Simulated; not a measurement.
**VPtSe2: one candidate of a structure search**

The task: take a trial cell of VPtSe2 to zero force and stress.

Computed with an electronic-structure code (DFT PBE, scalar-relativistic, plane waves, PAW, unless a step's input says otherwise).

### 1 Starting point

It takes space group P-3m1 (No. 164, trigonal). Conventional cell: a = 3.675 Å, b = 3.675 Å, c = 6.055 Å, α = 90.00°, β = 90.00°, γ = 120.00°. Around V (site symmetry -3m) lie 6 Se at 2.61 Å. Pt (site symmetry -3m) is surrounded by 6 Se at 2.61 Å. Se (site symmetry 3m) has 3 Pt at 2.61 Å and 3 V at 2.61 Å as nearest neighbours.

Structure file:

```cif
data_structure
_symmetry_space_group_name_H-M 'P-3m1'
_symmetry_Int_Tables_number 164
_cell_length_a 3.6752
_cell_length_b 3.6752
_cell_length_c 6.0553
_cell_angle_alpha 90.000
_cell_angle_beta 90.000
_cell_angle_gamma 120.000
_cell_volume 70.83
loop_
_atom_site_label
_atom_site_type_symbol
_atom_site_symmetry_multiplicity
_atom_site_Wyckoff_symbol
_atom_site_fract_x
_atom_site_fract_y
_atom_site_fract_z
_atom_site_occupancy
V1 V 1 b 0.00000 0.00000 0.50000 1
Pt1 Pt 1 a 0.00000 0.00000 0.00000 1
Se1 Se 2 d 0.33333 0.66667 0.75000 1
```

The cell is invented: close-packed anion layers stacked AB|A, with sites between them filled layer by layer (P-3m1, No. 164). Its size is a rough estimate.

### 2 The guess as it stands, on a coarse mesh

File input.yaml:

```yaml
crystal:
  lattice:
    - [3.67522463, 0.0, 0.0]
    - [-1.83761232, 3.1828379, 0.0]
    - [0.0, 0.0, 6.05526199]
  atoms:
    - { symbol: V, position: [0.0, 0.0, 0.5], spin: 2.0 }
    - { symbol: Pt, position: [0.0, 0.0, 0.0] }
    - { symbol: Se, position: [0.33333333, 0.66666667, 0.75] }
    - { symbol: Se, position: [0.66666667, 0.33333333, 0.25] }
basis:
  ecutwfc: 420
kpoints:
  mp_grid: { grid: [6, 6, 4] }
hamiltonian:
  xc: pbe
scf:
  occupations: { method: gaussian, width: 0.1 }
  lower_state_search: "off"
output:
  forces: true
  stress: true
  eigenvalues: true
  populations: true
magnetization:
  spin_polarized: true
```

Run with:

```
$ dft run input.yaml --threads 1 --pin off --max-ram 2560MiB --backend cpu --events-out ev --progress --plain --runs-dir out
```

What it wrote (excerpt; [...] marks lines left out):

```text
Warning: RAYON_NUM_THREADS=1 ignored (pool sized by the plan → 1); use --threads N
[...]
Pseudopotentials: kind: paw
Pseudopotential: V, paw, valence charge 13, recommended cutoff 420 eV (normal), V.paw
Pseudopotential: Pt, paw, valence charge 18, recommended cutoff 420 eV (normal), Pt.paw
Pseudopotential: Se, paw, valence charge 16, recommended cutoff 420 eV (normal), Se.paw
Functional definition: PBE
[...]
Crystal: 4 atoms, lattice volume = 70.832 Å³
Basis set: ecut = 420 eV, 1389 PW (Γ), exchange–correlation on 50×50×90 points (8 copies of the dense FFT grid, shifted against one another)
Bands: 39, of which v1, the nominal top of the filled ones, is band 32 counted from 1 (31 counted from 0)
Symmetry: 12 space group operations
Space group: P-3m1 (ITA 164), of the structure as read, at distance tolerance 4.1e-5 Å
Magnetic group: BNS 164.85 (UNI 1315), of the structure as read, at distance tolerance 4.1e-5 Å
k-points: 24 of 144
[...]
Starting moments: Σ|m| = 2 μB on 1 of 4 sites
[...]
SCF iter   1: F=—  HF=-26389.547024 eV  |F-HF|=—  |Δ(HF+E_count)|=         —  Δρ=2.74e-1 (↑2.05e-1 ↓2.74e-1)  dr2=3.93e2  dr2_m=1.20e0  M=0.685 μB ∫|m|=0.911 μB  β_m=0.30  ethr=3.10e-3  ⟨swp⟩=5.0  Hψ=6079  notcnv=0
[...]
spin=Collinear: Kerker preconditioning applied to the charge; magnetization (m = ρ↑ − ρ↓) channel mixes plain (no charge-response kernel on spin).
[...]
SCF iter  25: F=-26374.394569 eV  HF=-26374.394569 eV  |F-HF|=9.93e-9  |Δ(HF+E_count)|=   1.04e-8  Δρ=2.61e-6 (↑2.61e-6 ↓1.58e-6)  dr2=1.02e-8  dr2_m=1.22e-9  M=1.326 μB ∫|m|=2.153 μB  ethr=1.59e-10  ⟨swp⟩=3.2  Hψ=5132  notcnv=0
[...]
SCF converged after 25 iterations
Magnetization: 1.3258 μB (32.1629 up, 30.8371 down)
Absolute magnetization: 2.1424 μB (∫|ρ↑−ρ↓|, with the PAW one-centre terms)
Spin contamination: 0.2509 ħ² per cell (⟨S²⟩ above its minimum at these occupations)
Per-site moments (μB) at R_I (Å): [(1.5193272953182841, 1.0751986961636435), (-0.1911444503363837, 1.0751986961636433), (-0.08556541806334335, 1.0751986961636433), (-0.08556541806334289, 1.0751986961636435)]
Free energy (F): -26374.394569 eV
[...]
E sigma→0 (E₀):  -26374.381714 eV
Entropy (-TS):   -0.025711 eV (-6.428 meV/atom)
Fermi energy:    15.165023 eV
[...]
--- Forces (eV/Å), atoms counted from 1 ---
  atom   1  V     -0.00000000    -0.00000000     0.00000000
  atom   2  Pt     0.00000000    -0.00000000    -0.00000000
  atom   3  Se    -0.00000000     0.00000000    -0.71326395
  atom   4  Se     0.00000000    -0.00000000     0.71326395
[...]
--- Stress (GPa, compression-positive) ---
        4.210594       0.000000       0.000000
        0.000000       4.210594      -0.000000
       -0.000000      -0.000000      -0.576337
  P = ⅓ Tr σ = 2.6150 GPa (26.150 kbar)
--- Band table (eV; the first three rows and the last of 48) ---
[...]
--- Löwdin populations: 4 sites ---
  site symbol       q [e]    m [muB]
     0      V     12.4302     1.8010
     1     Pt     17.7194    -0.1855
     2     Se     16.2686    -0.1487
     3     Se     16.2686    -0.1487
  spilling = 0.004973 (of n_electrons = 63.000000)
```

Wall time 9.5 s (1 thread of Intel Xeon 6975P-C (Granite Rapids), shared host); peak memory 0.48 GiB.

Per atom:

| atom | moment in the atom's sphere (μB) | Löwdin electrons |
| --- | --- | --- |
| V1 | 1.52 | 12.43 |
| Pt2 | -0.19 | 17.72 |
| Se3 | -0.09 | 16.27 |
| Se4 | -0.09 | 16.27 |

The Löwdin counts miss 0.31 of the 63 electrons, which the atomic orbitals do not span, so they are no charges.

From the probe: pressure 2.6 GPa, largest force 0.71 eV/Å, gap on this mesh none (metal). A guess like this is first relaxed loosely on the coarse mesh.

### 3 A loose first relaxation

Changes to input.yaml since step 2:

```diff
@@ -26 +26,6 @@
   spin_polarized: true
+relax:
+  adjacent_minimum: "off"
+  f_tol: 0.04
+  max_steps: 70
+  cell: { stress_tol: 0.4 }
```

Run with:

```
$ dft run input.yaml --threads 1 --pin off --max-ram 2560MiB --backend cpu --events-out ev --progress --plain --runs-dir out
```

What it wrote:

```text
Warning: RAYON_NUM_THREADS=1 ignored (pool sized by the plan → 1); use --threads N
Engine: dft, x86_64-unknown-linux-gnu
Pseudopotentials: kind: paw
Pseudopotential: V, paw, valence charge 13, recommended cutoff 420 eV (normal), V.paw
Pseudopotential: Pt, paw, valence charge 18, recommended cutoff 420 eV (normal), Pt.paw
Pseudopotential: Se, paw, valence charge 16, recommended cutoff 420 eV (normal), Se.paw
Functional definition: PBE
  parameter kappa = 0.804
  parameter beta = 0.06672455060314922
  exchange = pbe_x(kappa = kappa, mu = beta*pi^2/3)
  correlation = pbe_c(beta = beta)
Crystal: 4 atoms, lattice volume = 70.832 Å³
Basis set: ecut = 420 eV, 1389 PW (Γ), exchange–correlation on 50×50×90 points (8 copies of the dense FFT grid, shifted against one another)
Bands: 39, of which v1, the nominal top of the filled ones, is band 32 counted from 1 (31 counted from 0)
Symmetry: 12 space group operations
Space group: P-3m1 (ITA 164), of the structure as read, at distance tolerance 4.1e-5 Å
Magnetic group: BNS 164.85 (UNI 1315), of the structure as read, at distance tolerance 4.1e-5 Å
k-points: 24 of 144
Non-local potential: V, projectors of the file, l = 0: 3, l = 1: 2, l = 2: 3, l = 3: 1
Non-local potential: Pt, projectors of the file, l = 0: 3, l = 1: 2, l = 2: 2, l = 3: 1
Non-local potential: Se, projectors of the file, l = 0: 2, l = 1: 2, l = 2: 3, l = 3: 1
PAW form: soft (Blöchl's): semilocal exchange-correlation on the pseudo side does not see the compensation charge
PAW one-centre angular grid: V, 590 points (default); XC on 64 Gauss nodes
PAW one-centre angular grid: Pt, 590 points (default); XC on 64 Gauss nodes
PAW one-centre angular grid: Se, 590 points (default); XC on 64 Gauss nodes
Initial density: superposition of atomic densities (chi_scale 0.1, normalization cell, long waves kept (reshape's long-wave potential 0.06 eV rms))
Starting moments: Σ|m| = 2 μB on 1 of 4 sites
Initial wavefunctions: pseudopotential atomic-orbital guess
Functional: x = pbe(κ = 0.804, μ = 0.2195149727645171), c = pbe(β = 0.06672455060314922)
SCF iter   1: F=—  HF=-26389.547024 eV  |F-HF|=—  |Δ(HF+E_count)|=         —  Δρ=2.74e-1 (↑2.05e-1 ↓2.74e-1)  dr2=3.93e2  dr2_m=1.20e0  M=0.685 μB ∫|m|=0.911 μB  β_m=0.30  ethr=3.10e-3  ⟨swp⟩=5.0  Hψ=6079  notcnv=0
preconditioner: auto → Kerker (q_TF=auto, 2.676 Å⁻¹)  [metal: Δε(μ)=0.047 eV  Ē_g=7.835 eV  σ=0.100 eV  W_gap=0.26  n_scr=22 (ndim 8)  ℏωp=22.9 eV  f_vac=0.000  D(μ)=1.88/eV (n_scr^D=10)]
spin=Collinear: Kerker preconditioning applied to the charge; magnetization (m = ρ↑ − ρ↓) channel mixes plain (no charge-response kernel on spin).
SCF iter   2: F=—  HF=-26382.422686 eV  |F-HF|=—  |Δ(HF+E_count)|=    7.12e0  Δρ=1.67e-1 (↑1.67e-1 ↓7.95e-2)  dr2=5.36e1  dr2_m=1.52e0  M=0.481 μB ∫|m|=0.507 μB  β_m=0.30  ethr=3.10e-3  ⟨swp⟩=4.0  Hψ=4555  notcnv=0  defer=75
SCF iter   3: F=—  HF=-26376.027008 eV  |F-HF|=—  |Δ(HF+E_count)|=    6.40e0  Δρ=8.41e-2 (↑8.41e-2 ↓4.51e-2)  dr2=1.33e1  dr2_m=3.18e-1  M=0.735 μB ∫|m|=0.830 μB  β_m=0.30  ethr=3.10e-3  ⟨swp⟩=3.2  Hψ=4230  notcnv=0  defer=78
SCF iter   4: F=—  HF=-26377.948408 eV  |F-HF|=—  |Δ(HF+E_count)|=    1.92e0  Δρ=1.32e-1 (↑1.32e-1 ↓1.05e-1)  dr2=7.86e1  dr2_m=1.49e-1  M=1.369 μB ∫|m|=1.440 μB  β_m=1.00  ethr=3.10e-3  ⟨swp⟩=3.4  Hψ=4419  notcnv=0  defer=79
SCF iter   5: F=—  HF=-26375.390155 eV  |F-HF|=—  |Δ(HF+E_count)|=    2.56e0  Δρ=7.10e-2 (↑7.10e-2 ↓3.81e-2)  dr2=1.18e1  dr2_m=2.21e-1  M=0.787 μB ∫|m|=0.918 μB  β_m=0.30  ethr=3.10e-3  ⟨swp⟩=3.0  Hψ=4260  notcnv=0  defer=68
SCF iter   6: F=—  HF=-26374.332871 eV  |F-HF|=—  |Δ(HF+E_count)|=    1.06e0  Δρ=6.63e-3 (↑4.69e-3 ↓6.63e-3)  dr2=5.84e-2  dr2_m=9.75e-3  M=1.038 μB ∫|m|=1.312 μB  β_m=1.00  ethr=3.10e-3  ⟨swp⟩=2.7  Hψ=3397  notcnv=0  defer=72
SCF iter   7: F=—  HF=-26374.407595 eV  |F-HF|=—  |Δ(HF+E_count)|=   7.47e-2  Δρ=1.56e-2 (↑1.56e-2 ↓1.45e-2)  dr2=1.15e0  dr2_m=1.59e-3  M=1.080 μB ∫|m|=1.351 μB  β_m=1.00  ethr=9.28e-5  ⟨swp⟩=2.0  Hψ=3133  notcnv=0  defer=73
SCF iter   8: F=—  HF=-26374.355853 eV  |F-HF|=—  |Δ(HF+E_count)|=   5.17e-2  Δρ=6.74e-3 (↑5.65e-3 ↓6.74e-3)  dr2=7.96e-3  dr2_m=2.27e-2  M=1.134 μB ∫|m|=1.554 μB  β_m=1.00  ethr=9.28e-5  ⟨swp⟩=2.1  Hψ=3125  notcnv=0  defer=73
SCF iter   9: F=—  HF=-26374.374733 eV  |F-HF|=—  |Δ(HF+E_count)|=   1.89e-2  Δρ=1.47e-2 (↑1.47e-2 ↓1.86e-3)  dr2=3.00e-1  dr2_m=3.17e-2  M=1.245 μB ∫|m|=1.798 μB  β_m=1.00  ethr=1.26e-5  ⟨swp⟩=2.0  Hψ=3771  notcnv=0  defer=73
SCF iter  10: F=—  HF=-26374.371540 eV  |F-HF|=—  |Δ(HF+E_count)|=   3.19e-3  Δρ=6.85e-3 (↑6.85e-3 ↓4.06e-3)  dr2=1.36e-1  dr2_m=2.27e-3  M=1.193 μB ∫|m|=1.775 μB  β_m=0.30  ethr=1.26e-5  ⟨swp⟩=2.2  Hψ=3578  notcnv=0  defer=73
SCF iter  11: F=—  HF=-26374.375827 eV  |F-HF|=—  |Δ(HF+E_count)|=   4.29e-3  Δρ=4.93e-3 (↑4.93e-3 ↓8.57e-4)  dr2=2.41e-2  dr2_m=5.03e-3  M=1.253 μB ∫|m|=1.900 μB  β_m=1.00  ethr=1.26e-5  ⟨swp⟩=2.0  Hψ=3335  notcnv=0  defer=73
SCF iter  12: F=—  HF=-26374.381472 eV  |F-HF|=—  |Δ(HF+E_count)|=   5.64e-3  Δρ=4.40e-3 (↑4.40e-3 ↓5.50e-4)  dr2=2.74e-2  dr2_m=2.77e-3  M=1.278 μB ∫|m|=1.980 μB  β_m=1.00  ethr=1.26e-5  ⟨swp⟩=1.3  Hψ=1943  notcnv=0  defer=73
SCF iter  13: F=—  HF=-26374.384732 eV  |F-HF|=—  |Δ(HF+E_count)|=   3.26e-3  Δρ=1.36e-3 (↑1.36e-3 ↓9.42e-4)  dr2=5.42e-3  dr2_m=1.69e-4  M=1.252 μB ∫|m|=1.988 μB  β_m=0.30  ethr=1.26e-5  ⟨swp⟩=2.0  Hψ=2038  notcnv=0  defer=73
SCF iter  14: F=—  HF=-26374.388471 eV  |F-HF|=—  |Δ(HF+E_count)|=   3.74e-3  Δρ=1.65e-3 (↑1.65e-3 ↓4.85e-4)  dr2=1.81e-3  dr2_m=7.09e-4  M=1.278 μB ∫|m|=2.026 μB  β_m=1.00  ethr=8.60e-6  ⟨swp⟩=1.5  Hψ=1883  notcnv=0  defer=73
SCF iter  15: F=—  HF=-26374.390415 eV  |F-HF|=—  |Δ(HF+E_count)|=   1.94e-3  Δρ=1.50e-3 (↑1.50e-3 ↓2.40e-4)  dr2=2.45e-3  dr2_m=4.38e-4  M=1.289 μB ∫|m|=2.059 μB  β_m=1.00  ethr=2.88e-6  ⟨swp⟩=1.3  Hψ=1837  notcnv=0  defer=73
SCF iter  16: F=—  HF=-26374.391806 eV  |F-HF|=—  |Δ(HF+E_count)|=   1.39e-3  Δρ=1.34e-3 (↑1.34e-3 ↓2.07e-4)  dr2=2.54e-3  dr2_m=2.71e-4  M=1.298 μB ∫|m|=2.082 μB  β_m=0.30  ethr=2.88e-6  ⟨swp⟩=1.1  Hψ=1825  notcnv=0  defer=73
Mixer restart at iter 16: flushing history
spin-set hold released at iteration 16 (site moments' squared step at or under half its running peak, from the soft ceiling on): the magnetisation degrees of freedom join the quasi-Newton model from the next iteration; the mixer history was flushed
SCF iter  17: F=—  HF=-26374.392928 eV  |F-HF|=—  |Δ(HF+E_count)|=   1.12e-3  Δρ=6.52e-4 (↑3.83e-4 ↓6.52e-4)  dr2=9.15e-4  dr2_m=3.40e-5  M=1.287 μB ∫|m|=2.079 μB  β_m=0.39  ethr=2.88e-6  ⟨swp⟩=1.9  Hψ=1888  notcnv=0  defer=73
SCF iter  18: F=—  HF=-26374.393778 eV  |F-HF|=—  |Δ(HF+E_count)|=   8.50e-4  Δρ=1.81e-3 (↑1.81e-3 ↓3.36e-4)  dr2=3.42e-3  dr2_m=6.72e-4  M=1.311 μB ∫|m|=2.105 μB  β_m=0.17  ethr=1.45e-6  ⟨swp⟩=1.6  Hψ=1919  notcnv=0  defer=73  recentre
SCF iter  19: F=—  HF=-26374.393608 eV  |F-HF|=—  |Δ(HF+E_count)|=   1.70e-4  Δρ=4.65e-4 (↑4.65e-4 ↓4.56e-4)  dr2=3.01e-5  dr2_m=1.22e-4  M=1.299 μB ∫|m|=2.097 μB  β_m=0.24  ethr=1.45e-6  ⟨swp⟩=1.8  Hψ=1903  notcnv=0  defer=73
SCF iter  20: F=—  HF=-26374.394325 eV  |F-HF|=—  |Δ(HF+E_count)|=   7.16e-4  Δρ=4.66e-4 (↑3.51e-4 ↓4.66e-4)  dr2=2.87e-5  dr2_m=1.01e-4  M=1.307 μB ∫|m|=2.117 μB  β_m=0.41  ethr=4.78e-8  ⟨swp⟩=2.1  Hψ=3328  notcnv=0  defer=73
SCF iter  21: F=—  HF=-26374.394570 eV  |F-HF|=—  |Δ(HF+E_count)|=   2.45e-4  Δρ=6.21e-5 (↑6.21e-5 ↓3.80e-5)  dr2=6.89e-7  dr2_m=1.28e-6  M=1.324 μB ∫|m|=2.151 μB  β_m=0.68  ethr=4.56e-8  ⟨swp⟩=2.3  Hψ=3311  notcnv=0  defer=73
SCF iter  22: F=—  HF=-26374.394569 eV  |F-HF|=—  |Δ(HF+E_count)|=   1.20e-6  Δρ=3.00e-5 (↑3.00e-5 ↓1.95e-5)  dr2=1.76e-7  dr2_m=3.14e-7  M=1.325 μB ∫|m|=2.152 μB  β_m=0.84  ethr=1.09e-9  ⟨swp⟩=2.0  Hψ=3225  notcnv=0  defer=73
SCF iter  23: F=—  HF=-26374.394569 eV  |F-HF|=—  |Δ(HF+E_count)|=   6.18e-7  Δρ=2.23e-5 (↑2.23e-5 ↓8.01e-6)  dr2=3.58e-7  dr2_m=9.84e-8  M=1.326 μB ∫|m|=2.153 μB  β_m=0.88  ethr=1.59e-10  ⟨swp⟩=10.1  Hψ=8327  notcnv=0
SCF iter  24: F=—  HF=-26374.394569 eV  |F-HF|=—  |Δ(HF+E_count)|=   8.30e-8  Δρ=9.36e-6 (↑9.36e-6 ↓3.37e-6)  dr2=1.33e-7  dr2_m=1.13e-8  M=1.326 μB ∫|m|=2.153 μB  β_m=0.94  ethr=2.80e-10  ⟨swp⟩=2.0  Hψ=3186  notcnv=0
SCF iter  25: F=-26374.394569 eV  HF=-26374.394569 eV  |F-HF|=9.75e-9  |Δ(HF+E_count)|=   1.03e-8  Δρ=2.58e-6 (↑2.58e-6 ↓1.58e-6)  dr2=1.00e-8  dr2_m=1.20e-9  M=1.326 μB ∫|m|=2.153 μB  ethr=1.59e-10  ⟨swp⟩=3.2  Hψ=5133  notcnv=0
SCF 1 converged in 25 iterations: F = -26374.394569 eV  dr2 = 1.00e-8
relax step   1: F+E_penalty+E_count = -26374.39456925 eV  Δ(F+E_penalty+E_count) = +0.000e0 eV  max|allowed force component| = 7.133e-1 eV/Å  Δτ_max = 0.0000 Å  P = +2.615 GPa  Ω = 70.832 Å³  (25 SCF iters, dr2 threshold 1.00e-7 eV, accepted)
[... 23 lines left out ...]
relax step   2: F+E_penalty+E_count = -26374.53335698 eV  Δ(F+E_penalty+E_count) = -1.388e-1 eV  max|allowed force component| = 8.392e-3 eV/Å  Δτ_max = 0.0825 Å  P = -0.215 GPa  Ω = 73.087 Å³  energy of the carried Pulay correction = -5.249e-4 eV  (12 SCF iters, dr2 threshold 4.00e-7 eV, accepted)
[... 14 lines left out ...]
relax step   3: F+E_penalty+E_count = -26374.53578158 eV  Δ(F+E_penalty+E_count) = -2.425e-3 eV  max|allowed force component| = 5.961e-4 eV/Å  Δτ_max = 0.0026 Å  P = +0.386 GPa  Ω = 72.898 Å³  energy of the carried Pulay correction = -4.816e-4 eV  (8 SCF iters, dr2 threshold 4.00e-7 eV, accepted)
[... 12 lines left out ...]
relax step   4: F+E_penalty+E_count = -26374.53639202 eV  Δ(F+E_penalty+E_count) = -6.104e-4 eV  max|allowed force component| = 7.072e-4 eV/Å  Δτ_max = 0.0006 Å  P = -0.001 GPa  Ω = 73.101 Å³  energy of the carried Pulay correction = -5.282e-4 eV  (7 SCF iters, dr2 threshold 4.00e-7 eV, accepted)
[... 12 lines left out ...]
relax step   5: F+E_penalty+E_count = -26374.53696497 eV  Δ(F+E_penalty+E_count) = -5.729e-4 eV  max|allowed force component| = 6.562e-4 eV/Å  Δτ_max = 0.0000 Å  P = +0.003 GPa  Ω = 73.101 Å³  stress off target by 1.75e-2 GPa  SCF on the basis re-selected at this cell (its energy is not comparable with the rows above)  (6 SCF iters)
basis re-selected at this cell: Δ(F+E_penalty+E_count) = -5.729e-4 eV, ΔP = +0.004 GPa vs the last step (what re-selecting the basis moved, of the pressure what is left beyond the Pulay correction that the steps carried, after the strain that the cell walked since its last selection, with what the two solves' SCF thresholds leave and, on support functions, any second-order correction that the steps lacked; it is no measure of the basis error at this ecutwfc). The dense FFT grid was sized anew with the basis: this SCF ran on 27×27×40 points, the steps before it on 25×25×45, so part of this shift can come from that change (see relax.cell in the input reference). This SCF's stress stands 1.75e-2 GPa from its target on what of the cell is left free (relax.cell.stress_tol is 4.00e-1 GPa) and its largest allowed force component is 6.56e-4 eV/Å (relax.f_tol is 4.00e-2 eV/Å): within both
SCF converged after 6 iterations
Magnetization: 1.6378 μB (32.3189 up, 30.6811 down)
Absolute magnetization: 2.4147 μB (∫|ρ↑−ρ↓|, with the PAW one-centre terms)
Spin contamination: 0.2552 ħ² per cell (⟨S²⟩ above its minimum at these occupations)
Per-site moments (μB) at R_I (Å): [(1.7386373725347257, 1.070235098935984), (-0.17315777858334588, 1.1065777276953812), (-0.08720753128698322, 1.070235098935984), (-0.08720753128698314, 1.070235098935984)]
Free energy (F): -26374.536965 eV
Harris-Foulkes:  -26374.536965 eV  (|F-HF|=9.09e-10)
Internal energy: -26374.516586 eV  (E = F + TS)
E sigma→0 (E₀):  -26374.526775 eV
Entropy (-TS):   -0.020379 eV (-5.095 meV/atom)
Fermi energy:    14.386093 eV
--- Per-component energies (eV) ---
  E_band       = -1066.742426
  E_kinetic    = 1212.395441
  E_local      = -7200.070741  (includes V_loc(G=0)·N_el)
  E_nonlocal   = -1028.752554
  E_hartree    = 3334.966974
  E_xc         = -599.615253
  E_vxc        = -663.365552  (∫ρ·V_xc dr)
  E_paw        = -14394.926291  (= ΣΔE_a)
  E_vpaw       = -56.884108  (= ΣTr[D̂ρ^β])
  E_aug_tail   = -0.000782  (compensation charges beyond the density's cutoff)
  E_ewald      = -7698.513379
  E_smearing   = -0.020379  (= −TS)
  E_closure    = -0.000000  (closes the sum)
  Σ components = -26374.536965   (vs F -26374.536965, Δ=0.00e0)
--- Forces (eV/Å), atoms counted from 1 ---
  atom   1  V      0.00000000    -0.00000000     0.00000000
  atom   2  Pt     0.00000000    -0.00000000     0.00000000
  atom   3  Se    -0.00000000     0.00000000     0.00065624
  atom   4  Se     0.00000000    -0.00000000    -0.00065624
  max |Σ_I F_I| component: 2.89e-19 eV/Å
--- Stress (GPa, compression-positive) ---
        0.013667       0.000000      -0.000000
        0.000000       0.013667      -0.000000
       -0.000000      -0.000000      -0.017514
  P = ⅓ Tr σ = 0.0033 GPa (0.033 kbar)
--- Band table (eV; the first three rows and the last of 48) ---
  k-point 0 ↑: bands = ["-83.6639", "-50.6284", "-38.0084", "-37.8997", "-37.8997", "-34.2300", "-34.2300", "-34.2297", "-34.2295", "-34.2290", "-34.2290", "-34.2170", "-34.2170", "-34.2163", "-34.2163", "-24.5574", "-24.4796", "-24.4796", "-0.8217", "0.9203", "7.1755", "9.1318", "9.1318", "10.4632", "11.3411", "11.3411", "12.4562", "12.4562", "12.6464", "12.6464", "13.3352", "14.0558", "14.0558", "15.6352", "16.2336", "17.0904", "17.3400", "17.3400", "20.5587"]
[... 3 lines left out ...]
--- Relaxed structure (4 steps of the walk, 4 accepted, 1 SCFs on fresh bases) ---
  F+E_penalty+E_count = -26374.53696497 eV   max|allowed force component| = 6.562e-4 eV/Å   (the final SCF, on the basis selected at the relaxed cell)
  cell:  # Å, volume = 73.1015 Å³
    - [3.825482686617531, 3.004773368042343e-9, 1.511141772684279e-32]
    - [-1.9127413459109754, 3.312965186845939, -1.1457078155568527e-32]
    - [1.1650111231306639e-32, -1.296544637032513e-32, 5.767968762140139]
  atoms:
    - { symbol: V, position: [-5.366673011048745e-34, -3.2768281443316427e-34, 0.5] }
    - { symbol: Pt, position: [-4.465564168456597e-34, -1.0339460395550583e-33, 4.863650620164411e-34] }
    - { symbol: Se, position: [0.3333333333333333, 0.6666666666666666, 0.7360252605192034] }
    - { symbol: Se, position: [0.6666666666666666, 0.3333333333333333, 0.2639747394807967] }
--- Löwdin populations: 4 sites ---
  site symbol       q [e]    m [muB]
     0      V     12.4113     2.0890
     1     Pt     17.7567    -0.1654
     2     Se     16.2707    -0.1550
     3     Se     16.2707    -0.1550
  spilling = 0.004612 (of n_electrons = 63.000000)
```

It took 29 s on 1 thread of Intel Xeon 6975P-C (Granite Rapids), shared host; peak memory 0.51 GiB.

The steps of the relaxation:

```
step  energy from step 1 (eV/cell)  largest force component (eV/Å)  pressure (GPa)  volume (Å³)
   1                        0.0000                          0.7133            2.61        70.83
   2                       -0.1388                          0.0084           -0.21        73.09
   3                       -0.1412                          0.0006            0.39        72.90
   4                       -0.1418                          0.0007            0.00        73.10
   5                       -0.1424                          0.0007            0.00        73.10
```

Step 1 is the start. Step 5 repeats the geometry before it on a plane-wave basis chosen anew for that cell, so its energy need not be comparable with the rows above.

|  | before | after | change |
| --- | --- | --- | --- |
| a (Å) | 3.675 | 3.825 | +4.1 % |
| b (Å) | 3.675 | 3.825 | +4.1 % |
| c (Å) | 6.055 | 5.768 | -4.7 % |
| volume (Å³/atom) | 17.71 | 18.28 | +3.2 % |
| shortest distance (Å) | 2.607 | 2.595 | -0.5 % |
| space group (0.01 Å) | P-3m1 | P-3m1 | same |

Forces and stress were held to the start's 12 operations: a distortion of lower symmetry was not tested.

By site:

| atom | moment in the atom's sphere (μB) | Löwdin electrons |
| --- | --- | --- |
| V1 | 1.74 | 12.41 |
| Pt2 | -0.17 | 17.76 |
| Se3 | -0.09 | 16.27 |
| Se4 | -0.09 | 16.27 |

The Löwdin counts miss 0.29 of the 63 electrons, which the atomic orbitals do not span, so they are no charges.

[end of part 1 of 2]
